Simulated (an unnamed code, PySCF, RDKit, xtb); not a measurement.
# AlSiNHF2: from the formula to a structure

Only the formula AlSiNHF2 is given (odd number of electrons). Aim: find the structure of lowest free energy at 298.15 K, then its properties.

Plan: many cheap relaxations first (GFN2-xTB), then density-functional screening, relaxation at B3LYP-D3(BJ)/def2-SVP, vibrations and a final energy. The numbers are computed, not measured.

6 further runs of the same task are left out: 6 set aside as unsound or not needed.

### 1 Possible bonding patterns

All bonding patterns within simple valence rules are listed by program: one Lewis structure each, at most two rings and one unusual centre or charged pair. O–O, O–halogen and N–halogen bonds and N–N–N chains are not drawn. That gives 27 candidates.

c025 F[SiH](F)[N][Al]; c043 [F][Al@@H-]1[N][Si+]1F; c160 [N]=[Si@H-](F)[Al+][F]; c181 F[Si](F)[NH][Al]; c250 [N]=[Si-](F)(F)[AlH+]; c304 [NH][Si](F)(F)[Al]; c344 F[Si]1(F)[NH][Al]1; c376 [N]=[Si](F)[AlH][F]; c461 [N]=[Si+][AlH-]([F])[F]; c492 [N]=[SiH][Al]([F])[F]; c494 [NH-][Al+][Si](F)F; c517 [F][Al]1[N][Si@@H]1F; c537 N=[Si](F)[Al][F]; c558 [F][Al-]1([F])[NH+]=[Si]1; c562 [F][Al-]1([F])[N][SiH+]1; c580 [F][Al]/[N]=[SiH]\F; c605 [F][Al]([F])[N]=[SiH]; c608 [F][AlH]/[N]=[Si]/F; c623 [F][Al]1[NH][Si]1F; c669 [F][AlH]/[N]=[Si]\F; c718 [NH][Al]([F])[Si]F; c724 F[Si]1(F)[N][AlH]1; c791 [F][AlH-]([F])[N+]#[Si]; c804 [F][Al]/[N]=[SiH]/F; c824 F[Si](F)=[N][AlH]; c849 [F][Al][NH][Si]F; c887 N=[Si][Al]([F])[F].

Candidates are built by distance geometry, with a force field where one applies, in up to four conformers (letters a to d). 6 starts with atoms placed at random are added, to find patterns that the rules miss.

Q: Predict the outcome of this search (final energies at CCSD(T)/def2-SVP + MP2/def2-TZVPP - MP2/def2-SVP).

| quantity | value |
| --- | --- |
| lowest structure found | [F][Al-]1([F])[NH+]=[Si]1, doublet, Cs |
| next finalist | [F][Al]([F])[N]=[SiH], doublet, 10.8 kcal/mol higher in G |
| share at equilibrium, among the finalists | 100.0 % |
| harmonic wavenumbers, lowest and highest (B3LYP-D3(BJ)/def2-SVP) | 86 and 3507 cm⁻¹ |
| rotational constants, same geometry | 0.1711, 0.07053, 0.05766 cm⁻¹ |
| dipole moment (PBE0/def2-TZVPD) | 3.67 D |
| HOMO energy (highest over α and β) (PBE0/def2-TZVPD) | -6.10 eV |
| LUMO energy (lowest over α and β) (PBE0/def2-TZVPD) | -2.91 eV |
| lowest excitation (TD-PBE0/def2-SVPD) | 1.71 eV (f = 0.000) |
| strongest of the states computed, same level | 4.14 eV (f = 0.067) |
| vertical ionisation energy (to the singlet cation) | 8.27 eV |
| vertical electron affinity | 1.18 eV |
| vertical quartet less doublet | +3.51 eV |

`[F][Al-]1([F])[NH+]=[Si]1` comes out lowest. The margin of 10.8 kcal/mol over the next finalist is beyond the usual error of the last level; it says nothing of structures that weren't ranked. B3LYP-D3(BJ)/def2-SVP, HF/def2-SVP and MP2/def2-SVP already put its bonding pattern lowest among the structures in one piece. 7 minima inside the window were never screened. The stability test raises a flag; for an open shell a flag towards a general spinor solution can be the free rotation of the spin. Lowest found is not proven lowest: the search is finite, and each finalist counts with one conformer. Patterns outside the rules of the enumeration were met only by chance.
